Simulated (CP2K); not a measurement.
# One shape, several levels: SiH2OF2 (SMILES O[SiH](F)F)

Aim: a comparison of 4 runs (BLYP-D3(BJ)/DZVP-MOLOPT-SR-GTH, PBE/DZVP-MOLOPT-SR-GTH, PBE/TZV2P-MOLOPT-PBE-GTH, revPBE-D3(BJ)/TZV2P-MOLOPT-PBE-GTH) of SiH2OF2. 

The calculation is run with CP2K 2026.2.

### Step 1. The system as given

SiH2OF2: 6 atoms, total charge 0, spin state singlet. SMILES: `O[SiH](F)F`. The shape is that of a PBE0-D4/def2-TZVP optimisation. This is one conformer, not always the lowest.

Bond lengths: O1–Si2 1.614 Å, Si2–F3 1.584 Å, Si2–F4 1.584 Å, O1–H5 0.958 Å, Si2–H6 1.463 Å. Angles: O1–Si2–F3 111.2°, O1–Si2–F4 111.2°, F3–Si2–F4 105.5°, O1–Si2–H6 108.6°, F3–Si2–H6 110.2°, F4–Si2–H6 110.2°, Si2–O1–H5 120.9°.

### Step 2. The energy at BLYP-D3(BJ)/DZVP-MOLOPT-SR-GTH (core potential) (run 1)

mol.inp reads:

```
&FORCE_EVAL
  METHOD QUICKSTEP
  &DFT
    BASIS_SET_FILE_NAME BASIS_MOLOPT
    POTENTIAL_FILE_NAME GTH_POTENTIALS
    &QS
      METHOD GPW
      EPS_DEFAULT 1.0E-10
    &END QS
    &MGRID
      CUTOFF 400
      REL_CUTOFF 50
      NGRIDS 4
    &END MGRID
    &POISSON
      PERIODIC NONE
      POISSON_SOLVER WAVELET
    &END POISSON
    &SCF
      SCF_GUESS ATOMIC
      EPS_SCF 1.0E-06
      MAX_SCF 40
      &OT
        MINIMIZER DIIS
        PRECONDITIONER FULL_ALL
      &END OT
      &OUTER_SCF
        EPS_SCF 1.0E-06
        MAX_SCF 10
      &END OUTER_SCF
    &END SCF
    &XC
      &XC_FUNCTIONAL BLYP
      &END XC_FUNCTIONAL
      &VDW_POTENTIAL
        POTENTIAL_TYPE PAIR_POTENTIAL
        &PAIR_POTENTIAL
          TYPE DFTD3(BJ)
          PARAMETER_FILE_NAME dftd3.dat
          REFERENCE_FUNCTIONAL BLYP
          R_CUTOFF 15
        &END PAIR_POTENTIAL
      &END VDW_POTENTIAL
    &END XC
    &PRINT
      &MOMENTS
        PERIODIC F
        REFERENCE COM
        MAX_MOMENT 1
      &END MOMENTS
      &MO_CUBES
        NLUMO 1
        NHOMO -1
        WRITE_CUBE F
      &END MO_CUBES
      &HIRSHFELD OFF
      &END HIRSHFELD
    &END PRINT
  &END DFT
  &SUBSYS
    &CELL
      ABC 12.8 12.8 12.8
      PERIODIC NONE
    &END CELL
    &COORD
      SCALED T
      O    0.51628125   0.59757422   0.45280469
      Si   0.52360156   0.49022266   0.51855469
      F    0.57128906   0.39890234   0.44999219
      F    0.41134375   0.45088672   0.55268750
      H    0.47682031   0.60109766   0.38928125
      H    0.58865625   0.50837891   0.61071875
    &END COORD
    &KIND O
      BASIS_SET DZVP-MOLOPT-SR-GTH-q6
      POTENTIAL GTH-BLYP-q6
    &END KIND
    &KIND Si
      BASIS_SET DZVP-MOLOPT-SR-GTH-q4
      POTENTIAL GTH-BLYP-q4
    &END KIND
    &KIND F
      BASIS_SET DZVP-MOLOPT-SR-GTH-q7
      POTENTIAL GTH-BLYP-q7
    &END KIND
    &KIND H
      BASIS_SET DZVP-MOLOPT-SR-GTH-q1
      POTENTIAL GTH-BLYP-q1
    &END KIND
  &END SUBSYS
&END FORCE_EVAL

&GLOBAL
  PROJECT mol
  RUN_TYPE ENERGY
  PRINT_LEVEL MEDIUM
&END GLOBAL
```

The run is started by

```
$ OMP_NUM_THREADS=1 cp2k.psmp -i mol.inp > mol.out 2>&1
```

The log of the run:

```text
CP2K| version string:                                       CP2K version 2026.2
[...]
 GLOBAL| Method name                                                        CP2K
[...]
 GLOBAL| Run type                                                         ENERGY
[...]
 DFT| Spin restricted Kohn-Sham (RKS) calculation                            RKS
 DFT| Multiplicity                                                             1
[...]
 DFT| Charge                                                                   0
[...]
 FUNCTIONAL| BECKE88:
 FUNCTIONAL| LYP:
[...]
 QS| Method:                                                                 GPW
[...]
 QS| Density cutoff [a.u.]:                                                200.0
[...]
 QS| Relative density cutoff [a.u.]:                                        25.0
[...]
                             - Atoms:                                          6
[...]
                             - Spherical basis functions:                     62
[...]
 Number of electrons:                                                         26
[...]
     1 OT DIIS     0.15E+00    3.5     0.21884267       -67.3611739669 -6.74E+01
[...]
    26 OT DIIS     0.15E+00    2.9     0.00000088       -69.7643605288 -3.96E-11
  *** SCF run converged in    26 steps ***
[...]
  Overlap energy of the core charge distribution:               0.00000007346147
  Self energy of the core charge distribution:               -184.07877837033848
  Core Hamiltonian energy:                                     51.89129440792794
  Hartree energy:                                              77.29839940069820
  Exchange-correlation energy:                                -14.86886105752287
  Dispersion energy:                                           -0.00641498299576
  Total energy:                                               -69.76436052876950
[...]
                     Mulliken Population Analysis
 #  Atom  Element  Kind  Atomic population                           Net charge
       1     O        1          6.343937                             -0.343937
       2     Si       2          3.219587                              0.780413
       3     F        3          7.318660                             -0.318660
       4     F        3          7.318044                             -0.318044
       5     H        4          0.842137                              0.157863
       6     H        4          0.957634                              0.042366
 # Total charge                             26.000000                  0.000000
[...]
  Dipole moment [Debye]
    X= -0.1087555E+00 Y=  0.9252346E+00 Z= -0.6454856E+00  Total=      1.1333748
[...]
 HOMO - LUMO gap [eV] :    9.063542
 ENERGY| Total FORCE_EVAL ( QS ) energy [hartree]            -69.764360528769501
[...]
```

Run time: 79 s. Hardware: 1 thread of Arm Neoverse V1, shared host; peak memory 1.4 GiB.

### Step 3. A single-point energy at PBE/DZVP-MOLOPT-SR-GTH (core potential) (run 2)

gas.inp reads:

```
&GLOBAL
  PROJECT_NAME gas
  RUN_TYPE ENERGY
  PRINT_LEVEL MEDIUM
&END GLOBAL

&FORCE_EVAL
  METHOD QS
  &DFT
    BASIS_SET_FILE_NAME BASIS_MOLOPT
    POTENTIAL_FILE_NAME GTH_POTENTIALS
    CHARGE 0
    MULTIPLICITY 1
    &QS
      METHOD GPW
      EPS_DEFAULT 1.0E-10
    &END QS
    &MGRID
      CUTOFF 400
      REL_CUTOFF 50
      NGRIDS 4
    &END MGRID
    &POISSON
      PERIODIC NONE
      POISSON_SOLVER WAVELET
    &END POISSON
    &SCF
      SCF_GUESS ATOMIC
      EPS_SCF 1.0E-06
      MAX_SCF 30
      &OT ON
        MINIMIZER CG
        PRECONDITIONER FULL_SINGLE_INVERSE
      &END OT
      &OUTER_SCF
        EPS_SCF 1.0E-06
        MAX_SCF 10
      &END OUTER_SCF
    &END SCF
    &XC
      &XC_FUNCTIONAL PBE
      &END XC_FUNCTIONAL
    &END XC
    &PRINT
      &MOMENTS
        PERIODIC F
        REFERENCE COM
        MAX_MOMENT 1
      &END MOMENTS
      &MO_CUBES
        NLUMO 1
        NHOMO -1
        WRITE_CUBE F
      &END MO_CUBES
      &HIRSHFELD OFF
      &END HIRSHFELD
    &END PRINT
  &END DFT
  &SUBSYS
    &CELL
      ABC [angstrom] 12.8 12.8 12.8
      PERIODIC NONE
    &END CELL
    &COORD
      O      0.027700     1.137900    -0.556400
      Si     0.121400    -0.236200     0.285200
      F      0.731800    -1.405100    -0.592400
      F     -1.315500    -0.739700     0.722100
      H     -0.477400     1.183000    -1.369500
      H      0.954100    -0.003800     1.464900
    &END COORD
    &TOPOLOGY
      &CENTER_COORDINATES
      &END CENTER_COORDINATES
    &END TOPOLOGY
    &KIND O
      BASIS_SET DZVP-MOLOPT-SR-GTH-q6
      POTENTIAL GTH-PBE-q6
    &END KIND
    &KIND Si
      BASIS_SET DZVP-MOLOPT-SR-GTH-q4
      POTENTIAL GTH-PBE-q4
    &END KIND
    &KIND F
      BASIS_SET DZVP-MOLOPT-SR-GTH-q7
      POTENTIAL GTH-PBE-q7
    &END KIND
    &KIND H
      BASIS_SET DZVP-MOLOPT-SR-GTH-q1
      POTENTIAL GTH-PBE-q1
    &END KIND
  &END SUBSYS
&END FORCE_EVAL
```

The run is started by

```
$ OMP_NUM_THREADS=1 cp2k.psmp -i gas.inp > gas.out 2>&1
```

The log of the run:

```text
CP2K| version string:                                       CP2K version 2026.2
[...]
 GLOBAL| Method name                                                        CP2K
[...]
 GLOBAL| Run type                                                         ENERGY
[...]
 DFT| Spin restricted Kohn-Sham (RKS) calculation                            RKS
 DFT| Multiplicity                                                             1
[...]
 DFT| Charge                                                                   0
[...]
 FUNCTIONAL| PBE:
 QS| Method:                                                                 GPW
[...]
 QS| Density cutoff [a.u.]:                                                200.0
[...]
 QS| Relative density cutoff [a.u.]:                                        25.0
[...]
                             - Atoms:                                          6
[...]
                             - Spherical basis functions:                     62
[...]
 Number of electrons:                                                         26
[...]
     1 OT CG       0.80E-01    4.0     0.20597397       -67.3641182427 -6.74E+01
[...]
    26 OT CG       0.88E-01    3.2     0.00000098       -69.7842479990 -1.07E-10
  *** SCF run converged in    26 steps ***
[...]
  Overlap energy of the core charge distribution:               0.00000007752521
  Self energy of the core charge distribution:               -183.23001286960437
  Core Hamiltonian energy:                                     51.73544624975285
  Hartree energy:                                              76.60183850474898
  Exchange-correlation energy:                                -14.89151996142294
  Total energy:                                               -69.78424799900027
[...]
                     Mulliken Population Analysis
 #  Atom  Element  Kind  Atomic population                           Net charge
       1     O        1          6.336682                             -0.336682
       2     Si       2          3.278469                              0.721531
       3     F        3          7.302639                             -0.302639
       4     F        3          7.302646                             -0.302646
       5     H        4          0.839323                              0.160677
       6     H        4          0.940241                              0.059759
 # Total charge                             26.000000                  0.000000
[...]
  Dipole moment [Debye]
    X= -0.1240593E+00 Y=  0.9104182E+00 Z= -0.6607293E+00  Total=      1.1317311
[...]
 HOMO - LUMO gap [eV] :    9.071896
 ENERGY| Total FORCE_EVAL ( QS ) energy [hartree]            -69.784247999000272
[...]
```

It took 2.3 min on 1 thread of Arm Neoverse V1, shared host; peak memory 1.4 GiB.

### Step 4. A single-point energy at PBE/TZV2P-MOLOPT-PBE-GTH (core potential) (run 3)

molecule.inp reads:

```
&GLOBAL
    PROJECT molecule
    RUN_TYPE ENERGY
    PRINT_LEVEL MEDIUM
&END GLOBAL

&FORCE_EVAL
    METHOD Quickstep
    &DFT
        BASIS_SET_FILE_NAME BASIS_MOLOPT_UZH
        POTENTIAL_FILE_NAME POTENTIAL_UZH
        CHARGE 0
        MULTIPLICITY 1
        &QS
            METHOD GPW
            EPS_DEFAULT 1.0E-10
        &END QS
        &MGRID
            CUTOFF 400
            REL_CUTOFF 50
            NGRIDS 4
        &END MGRID
        &POISSON
            PERIODIC NONE
            POISSON_SOLVER WAVELET
        &END POISSON
        &SCF
            SCF_GUESS ATOMIC
            EPS_SCF 1.0E-06
            MAX_SCF 100
            ADDED_MOS 3
            &DIAGONALIZATION
                ALGORITHM STANDARD
            &END DIAGONALIZATION
            &MIXING
                METHOD BROYDEN_MIXING
                ALPHA 0.3
                NBUFFER 4
            &END MIXING
        &END SCF
        &XC
            &XC_FUNCTIONAL PBE
            &END XC_FUNCTIONAL
        &END XC
        &PRINT
            &MOMENTS
                PERIODIC F
                REFERENCE COM
                MAX_MOMENT 1
            &END MOMENTS
            &MO ON
                ENERGIES T
                OCCUPATION_NUMBERS T
                NDIGITS 6
                &EACH
                    QS_SCF 0
                &END EACH
                ADD_LAST NUMERIC
            &END MO
            &HIRSHFELD OFF
            &END HIRSHFELD
        &END PRINT
    &END DFT
    &SUBSYS
        &CELL
            ABC [angstrom] 12.8 12.8 12.8
            PERIODIC NONE
        &END CELL
        &COORD
            O      0.027700     1.137900    -0.556400
            Si     0.121400    -0.236200     0.285200
            F      0.731800    -1.405100    -0.592400
            F     -1.315500    -0.739700     0.722100
            H     -0.477400     1.183000    -1.369500
            H      0.954100    -0.003800     1.464900
        &END COORD
        &TOPOLOGY
            &CENTER_COORDINATES
            &END CENTER_COORDINATES
        &END TOPOLOGY
        &KIND O
            BASIS_SET TZV2P-MOLOPT-PBE-GTH-q6
            POTENTIAL GTH-PBE-q6
        &END KIND
        &KIND Si
            BASIS_SET TZV2P-MOLOPT-PBE-GTH-q4
            POTENTIAL GTH-PBE-q4
        &END KIND
        &KIND F
            BASIS_SET TZV2P-MOLOPT-PBE-GTH-q7
            POTENTIAL GTH-PBE-q7
        &END KIND
        &KIND H
            BASIS_SET TZV2P-MOLOPT-PBE-GTH-q1
            POTENTIAL GTH-PBE-q1
        &END KIND
    &END SUBSYS
&END FORCE_EVAL
```

The run is started by

```
$ OMP_NUM_THREADS=1 cp2k.psmp -i molecule.inp -o molecule.out
```

The log of the run:

```text
CP2K| version string:                                       CP2K version 2026.2
[...]
 GLOBAL| Method name                                                        CP2K
[...]
 GLOBAL| Run type                                                         ENERGY
[...]
 DFT| Spin restricted Kohn-Sham (RKS) calculation                            RKS
 DFT| Multiplicity                                                             1
[...]
 DFT| Charge                                                                   0
[...]
 FUNCTIONAL| PBE:
 QS| Method:                                                                 GPW
[...]
 QS| Density cutoff [a.u.]:                                                200.0
[...]
 QS| Relative density cutoff [a.u.]:                                        25.0
[...]
                             - Atoms:                                          6
[...]
                             - Spherical basis functions:                    144
[...]
 Number of electrons:                                                         26
[...]
     1 NoMix/Diag. 0.30E+00    4.2     0.80990156       -69.5490659807 -6.95E+01
[...]
    28 Broy./Diag. 0.30E+00    4.0     0.00000070       -69.8052795585  2.19E-06
  *** SCF run converged in    28 steps ***
[...]
  Overlap energy of the core charge distribution:               0.00000007871130
  Self energy of the core charge distribution:               -183.31922959547518
  Core Hamiltonian energy:                                     51.65216862239042
  Hartree energy:                                              76.75983661320207
  Exchange-correlation energy:                                -14.89805527731070
  Total energy:                                               -69.80527955848207
[...]
                     Mulliken Population Analysis
 #  Atom  Element  Kind  Atomic population                           Net charge
       1     O        1          6.347411                             -0.347411
       2     Si       2          3.017577                              0.982423
       3     F        3          7.350870                             -0.350870
       4     F        3          7.351005                             -0.351005
       5     H        4          0.862754                              0.137246
       6     H        4          1.070383                             -0.070383
 # Total charge                             26.000000                  0.000000
[...]
  Dipole moment [Debye]
    X= -0.1389933E+00 Y=  0.9055255E+00 Z= -0.6821474E+00  Total=      1.1421999
 ENERGY| Total FORCE_EVAL ( QS ) energy [hartree]            -69.805279558482070
[...]
```

Wall time 1.8 min (1 thread of Arm Neoverse V1, shared host); peak memory 2.2 GiB.

### Step 5. A single-point energy at revPBE-D3(BJ)/TZV2P-MOLOPT-PBE-GTH (core potential) (run 4)

molecule.xyz reads:

```xyz
6

O      0.027700     1.137900    -0.556400
Si     0.121400    -0.236200     0.285200
F      0.731800    -1.405100    -0.592400
F     -1.315500    -0.739700     0.722100
H     -0.477400     1.183000    -1.369500
H      0.954100    -0.003800     1.464900
```

run.inp reads:

```
&GLOBAL
  PROJECT run
  RUN_TYPE ENERGY
  PRINT_LEVEL MEDIUM
&END GLOBAL

&FORCE_EVAL
  METHOD QS
  &DFT
    BASIS_SET_FILE_NAME BASIS_MOLOPT_UZH
    POTENTIAL_FILE_NAME POTENTIAL_UZH
    CHARGE 0
    MULTIPLICITY 1
    ! Quickstep
    &QS
      METHOD GPW
      EPS_DEFAULT 1.0E-10
    &END QS
    &MGRID
      CUTOFF 400
      REL_CUTOFF 50
      NGRIDS 4
    &END MGRID
    &POISSON
      PERIODIC NONE
      POISSON_SOLVER WAVELET
    &END POISSON
    &SCF
      SCF_GUESS ATOMIC
      EPS_SCF 1.0E-06
      MAX_SCF 100
      ADDED_MOS 5
      &DIAGONALIZATION
        ALGORITHM STANDARD
      &END DIAGONALIZATION
      &MIXING
        METHOD BROYDEN_MIXING
        ALPHA 0.4
        NBUFFER 8
      &END MIXING
    &END SCF
    ! exchange and correlation
    &XC
      &XC_FUNCTIONAL
        &PBE
          PARAMETRIZATION REVPBE
        &END PBE
      &END XC_FUNCTIONAL
      &VDW_POTENTIAL
        POTENTIAL_TYPE PAIR_POTENTIAL
        &PAIR_POTENTIAL
          TYPE DFTD3(BJ)
          PARAMETER_FILE_NAME dftd3.dat
          REFERENCE_FUNCTIONAL revPBE
          R_CUTOFF 15
        &END PAIR_POTENTIAL
      &END VDW_POTENTIAL
    &END XC
    ! extra output
    &PRINT
      &MOMENTS
        PERIODIC F
        REFERENCE COM
        MAX_MOMENT 1
      &END MOMENTS
      &MO ON
        ENERGIES T
        OCCUPATION_NUMBERS T
        NDIGITS 6
        &EACH
          QS_SCF 0
        &END EACH
        ADD_LAST NUMERIC
      &END MO
      &HIRSHFELD OFF
      &END HIRSHFELD
    &END PRINT
  &END DFT
  &SUBSYS
    ! vacuum box
    &CELL
      ABC [angstrom] 12.8 12.8 12.8
      PERIODIC NONE
    &END CELL
    &TOPOLOGY
      COORD_FILE_NAME molecule.xyz
      COORD_FILE_FORMAT XYZ
      &CENTER_COORDINATES
      &END CENTER_COORDINATES
    &END TOPOLOGY
    &KIND O
      BASIS_SET TZV2P-MOLOPT-PBE-GTH-q6
      POTENTIAL GTH-PBE-q6
    &END KIND
    &KIND Si
      BASIS_SET TZV2P-MOLOPT-PBE-GTH-q4
      POTENTIAL GTH-PBE-q4
    &END KIND
    &KIND F
      BASIS_SET TZV2P-MOLOPT-PBE-GTH-q7
      POTENTIAL GTH-PBE-q7
    &END KIND
    &KIND H
      BASIS_SET TZV2P-MOLOPT-PBE-GTH-q1
      POTENTIAL GTH-PBE-q1
    &END KIND
  &END SUBSYS
&END FORCE_EVAL
```

The run is started by

```
$ OMP_NUM_THREADS=1 cp2k.psmp -i run.inp -o run.out
```

The log of the run:

```text
CP2K| version string:                                       CP2K version 2026.2
[...]
 GLOBAL| Method name                                                        CP2K
[...]
 GLOBAL| Run type                                                         ENERGY
[...]
 DFT| Spin restricted Kohn-Sham (RKS) calculation                            RKS
 DFT| Multiplicity                                                             1
[...]
 DFT| Charge                                                                   0
[...]
 FUNCTIONAL| PBE:
[...]
 QS| Method:                                                                 GPW
[...]
 QS| Density cutoff [a.u.]:                                                200.0
[...]
 QS| Relative density cutoff [a.u.]:                                        25.0
[...]
                             - Atoms:                                          6
[...]
                             - Spherical basis functions:                    144
[...]
 Number of electrons:                                                         26
[...]
     1 NoMix/Diag. 0.40E+00    4.1     0.80517228       -69.6213611980 -6.96E+01
[...]
    20 Broy./Diag. 0.40E+00    4.0     0.00000097       -69.8844135081 -1.02E-06
  *** SCF run converged in    20 steps ***
[...]
  Overlap energy of the core charge distribution:               0.00000007871130
  Self energy of the core charge distribution:               -183.31922959547518
  Core Hamiltonian energy:                                     51.73805979162589
  Hartree energy:                                              76.69401560572548
  Exchange-correlation energy:                                -14.98968217880669
  Dispersion energy:                                           -0.00757720990792
  Total energy:                                               -69.88441350812711
[...]
                     Mulliken Population Analysis
 #  Atom  Element  Kind  Atomic population                           Net charge
       1     O        1          6.329760                             -0.329760
       2     Si       2          3.041809                              0.958191
       3     F        3          7.345721                             -0.345721
       4     F        3          7.345906                             -0.345906
       5     H        4          0.870853                              0.129147
       6     H        4          1.065950                             -0.065950
 # Total charge                             26.000000                 -0.000000
[...]
  Dipole moment [Debye]
    X= -0.1430691E+00 Y=  0.8983447E+00 Z= -0.6855293E+00  Total=      1.1390533
 ENERGY| Total FORCE_EVAL ( QS ) energy [hartree]            -69.884413508127111
[...]
```

It took 82 s on 1 thread of Arm Neoverse V1, shared host; peak memory 2.7 GiB.

### Step 6. The series

| run | level | core potential | iteration cap | energy (Eh) | dipole moment (D) | HOMO energy (eV) | LUMO energy (eV) | wall time |
| --- | --- | --- | --- | --- | --- | --- | --- | --- |
| 1 | BLYP-D3(BJ)/DZVP-MOLOPT-SR-GTH (core potential) | GTH-BLYP | 40 | -69.764361 | 1.13 | -8.54 | 0.52 | 79 s |
| 2 | PBE/DZVP-MOLOPT-SR-GTH (core potential) | GTH-PBE | 30 | -69.784248 | 1.13 | -8.65 | 0.42 | 2.3 min |
| 3 | PBE/TZV2P-MOLOPT-PBE-GTH (core potential) | GTH-PBE | 100 | -69.805280 | 1.14 | -8.58 | -0.56 | 1.8 min |
| 4 | revPBE-D3(BJ)/TZV2P-MOLOPT-PBE-GTH (core potential) | GTH-PBE | 100 | -69.884414 | 1.14 | -8.51 | -0.49 | 82 s |

### Step 7. Summary of results

| quantity | value |
| --- | --- |
| run 4: total energy | -69.88441 Eh |
| run 4: dipole moment | 1.14 D |
| run 4: HOMO energy | -8.51 eV |
| run 4: LUMO energy | -0.49 eV |
| run 4: HOMO–LUMO gap | 8.02 eV |
| run 4: dispersion energy | -19.89 kJ/mol |

**Reading.** The dipole moment (its size) runs from 1.13 D (PBE/DZVP-MOLOPT-SR-GTH) to 1.14 D (PBE/TZV2P-MOLOPT-PBE-GTH). The HOMO–LUMO gap runs from 8.02 eV (revPBE-D3(BJ)/TZV2P-MOLOPT-PBE-GTH) to 9.07 eV (PBE/DZVP-MOLOPT-SR-GTH). The two ends differ in method and basis. Totals of different functionals can't be ranked against each other. All runs together took 6.8 min, the longest 2.3 min.
